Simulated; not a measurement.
This script for a single point in a Gaussian basis of BH9Si3, SMILES [SiH3]B[SiH2][SiH3] with the DFT code, driven from Python holds a mistake.

`bh9si3.py`
```python
from pathlib import Path
import warnings

import dft as az
import numpy as np

SETTINGS = {
    "basis": "pcseg-2",
    "level": "mp2",
}

warnings.simplefilter("ignore", az.DeckWarning)

system = (
    az.Crystal.molecule()
    .atom("Si", (-1.5266, 0.9328, 1.1824))
    .atom("B", (0.3525, 0.9302, 0.9985))
    .atom("Si", (1.1927, -0.6249, 0.2293))
    .atom("Si", (0.5679, -0.9298, -1.8467))
    .atom("H", (-2.1046, 2.0984, 0.3738))
    .atom("H", (-1.9364, 1.1572, 2.585))
    .atom("H", (-2.1148, -0.2776, 0.6645))
    .atom("H", (1.041, 1.8721, 1.3486))
    .atom("H", (0.9082, -1.7902, 1.1001))
    .atom("H", (2.6829, -0.416, 0.2498))
    .atom("H", (1.1376, -2.1245, -2.3978))
    .atom("H", (-0.9434, -1.1332, -1.8036))
    .atom("H", (0.7635, 0.2708, -2.6692))
)

model = (
    system.calculation()
    .basis(gaussian=SETTINGS["basis"])
    .correlation(SETTINGS["level"])
    .forces()
    .orbitals()
)
print(model.to_yaml())
result = model.run(threads=1, pin="off", runs_dir="out")
r = result.report()

print("reference energy %16.6f eV" % r["reference_energy_ev"])
print("total energy     %16.6f eV" % r["free_energy_ev"])
print("occupied orbitals outside the frozen core (up, down):", r["n_occupied"], " frozen:", r["n_frozen"], " virtual:", r["n_virtual"])

print("correlation energy", round(r["free_energy_ev"] - r["reference_energy_ev"], 5), "eV")
cluster = r["correlation"].get("coupled_cluster")
if cluster:
    print("cycles", cluster["cycles"], " T1 diagnostic", round(cluster["t1_diagnostic"], 4), " largest double", round(cluster["largest_double"], 4))

symbols = [site.symbol for site in system.cartesian_sites]
print("forces (eV/A)")
for symbol, f in zip(symbols, r["forces_ev_ang"]):
    print(f"  {symbol:2s} {f[0]:9.4f} {f[1]:9.4f} {f[2]:9.4f}")

charges = r["charge_distribution"]
print("dipole moment", round(4.803205 * float(np.linalg.norm(charges["dipole_moment_e_ang"])), 3), "D")
print("Mulliken:", [(s, round(q, 3)) for s, q in zip(symbols, charges["mulliken_charges_e"])])

lines = Path(r["orbitals_path"]).read_text().splitlines()
field_of = lambda key: [line.split("=")[1].strip() for line in lines if line.startswith(key)]
orbitals = [(27.211386 * float(e), s, float(n)) for e, s, n in zip(field_of("Ene="), field_of("Spin="), field_of("Occup="))]
homo = max(e for e, _, n in orbitals if n > 0.5)
lumo = min(e for e, _, n in orbitals if n < 0.5)
for e, spin, n in sorted(orbitals):
    if homo - 15 < e < lumo + 5:
        print(f"{spin:6s} {e:10.3f} eV  occupation {n:.0f}")
```

Output of `python bh9si3.py`:
```text
crystal:
  periodic: [false, false, false]
  atoms:
    - { symbol: Si, position_ang: [-1.5266, 0.9328, 1.1824] }
    - { symbol: B, position_ang: [0.3525, 0.9302, 0.9985] }
    - { symbol: Si, position_ang: [1.1927, -0.6249, 0.2293] }
    - { symbol: Si, position_ang: [0.5679, -0.9298, -1.8467] }
    - { symbol: H, position_ang: [-2.1046, 2.0984, 0.3738] }
    - { symbol: H, position_ang: [-1.9364, 1.1572, 2.585] }
    - { symbol: H, position_ang: [-2.1148, -0.2776, 0.6645] }
    - { symbol: H, position_ang: [1.041, 1.8721, 1.3486] }
    - { symbol: H, position_ang: [0.9082, -1.7902, 1.1001] }
    - { symbol: H, position_ang: [2.6829, -0.416, 0.2498] }
    - { symbol: H, position_ang: [1.1376, -2.1245, -2.3978] }
    - { symbol: H, position_ang: [-0.9434, -1.1332, -1.8036] }
    - { symbol: H, position_ang: [0.7635, 0.2708, -2.6692] }
basis:
  gaussian:
    orbitals: pcseg-2
correlation:
  method: mp2
output:
  orbitals: {}
  forces: true

Traceback (most recent call last):
  File "bh9si3.py", line 40, in <module>
    r = result.report()
TypeError: 'dict' object is not callable
```

Find the fault and give the corrected script.

The fault: report is a dict, not a method. The change:

```diff
--- before
+++ after
@@ -39,3 +39,3 @@
 result = model.run(threads=1, pin="off", runs_dir="out")
-r = result.report()
+r = result.report
```

After the fix:

`python bh9si3.py` gives:
```text
crystal:
  periodic: [false, false, false]
  atoms:
    - { symbol: Si, position_ang: [-1.5266, 0.9328, 1.1824] }
    - { symbol: B, position_ang: [0.3525, 0.9302, 0.9985] }
    - { symbol: Si, position_ang: [1.1927, -0.6249, 0.2293] }
    - { symbol: Si, position_ang: [0.5679, -0.9298, -1.8467] }
    - { symbol: H, position_ang: [-2.1046, 2.0984, 0.3738] }
    - { symbol: H, position_ang: [-1.9364, 1.1572, 2.585] }
    - { symbol: H, position_ang: [-2.1148, -0.2776, 0.6645] }
    - { symbol: H, position_ang: [1.041, 1.8721, 1.3486] }
    - { symbol: H, position_ang: [0.9082, -1.7902, 1.1001] }
    - { symbol: H, position_ang: [2.6829, -0.416, 0.2498] }
    - { symbol: H, position_ang: [1.1376, -2.1245, -2.3978] }
    - { symbol: H, position_ang: [-0.9434, -1.1332, -1.8036] }
    - { symbol: H, position_ang: [0.7635, 0.2708, -2.6692] }
basis:
  gaussian:
    orbitals: pcseg-2
correlation:
  method: mp2
output:
  orbitals: {}
  forces: true

reference energy    -24399.821979 eV
total energy        -24412.687629 eV
occupied orbitals outside the frozen core (up, down): [12, 12]  frozen: 16  virtual: [230, 230]
correlation energy -12.86565 eV
forces (eV/A)
  Si   -2.2418    1.4742    0.0252
  B     1.7616    1.3465    0.4878
  Si    2.3464   -0.2429    1.6800
  Si   -2.3342    0.0078   -1.3914
  H     0.3258   -0.6183    0.3741
  H    -0.0203   -0.1048    0.0375
  H    -0.3791   -0.5958   -0.1204
  H    -0.4774   -0.4762   -0.2277
  H    -0.1590   -0.0491   -0.1375
  H    -0.3175   -0.2734   -0.0621
  H     0.4662   -0.5517   -0.4770
  H     0.7576    0.0591   -0.0820
  H     0.2717    0.0244   -0.1065
dipole moment 0.444 D
Mulliken: [('Si', 0.62), ('B', -0.154), ('Si', 0.346), ('Si', 0.515), ('H', -0.173), ('H', -0.173), ('H', -0.186), ('H', 0.001), ('H', -0.143), ('H', -0.16), ('H', -0.158), ('H', -0.169), ('H', -0.167)]
Alpha     -21.760 eV  occupation 2
Alpha     -20.261 eV  occupation 2
Alpha     -18.565 eV  occupation 2
Alpha     -16.582 eV  occupation 2
Alpha     -14.112 eV  occupation 2
Alpha     -13.850 eV  occupation 2
Alpha     -13.181 eV  occupation 2
Alpha     -12.916 eV  occupation 2
Alpha     -12.788 eV  occupation 2
Alpha     -12.443 eV  occupation 2
Alpha     -11.246 eV  occupation 2
Alpha     -10.654 eV  occupation 2
Alpha       0.509 eV  occupation 0
Alpha       2.695 eV  occupation 0
Alpha       3.045 eV  occupation 0
Alpha       3.104 eV  occupation 0
Alpha       3.381 eV  occupation 0
Alpha       3.488 eV  occupation 0
Alpha       3.679 eV  occupation 0
Alpha       3.887 eV  occupation 0
Alpha       4.005 eV  occupation 0
Alpha       4.366 eV  occupation 0
Alpha       4.473 eV  occupation 0
Alpha       4.769 eV  occupation 0
Alpha       4.846 eV  occupation 0
Alpha       5.357 eV  occupation 0
```

Caveats:
- Total energies depend on the basis set; only differences at equal settings carry meaning.
- The geometry is a force-field or estimated start, not a minimum of this method, and the basis set is short of its limit.
- Alpha marks a spatial orbital of a restricted run, filled by both spins.
- Levels such as HOMO and LUMO are orbital energies: in Hartree-Fock the gap is too wide and the LUMO hangs on the basis.
- Inner cores stay frozen, so this is valence correlation.
- It ran for 29 s on 1 thread of Arm Neoverse V2 (shared host), peak memory 0.75 GiB.
